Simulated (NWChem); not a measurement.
```csv
,SMILES,formula,geometry optimised at
A,[SiH3]Cl,SiH3Cl,PBE0/def2-SVP
B,FC(Br)(Br)Br,CBr3F,PBE0/def2-SVP
C,O=S(=O)=O,SO3,PBE0/def2-SVP
D,ClC(Cl)C,C2H4Cl2,PBE0/def2-SVP
```

Q: Rank by dipole moment, lowest first, as NWChem gives it at PBE0/def2-TZVPD.

A: C (0.00 D), B (0.39 D), A (1.30 D), D (2.08 D)
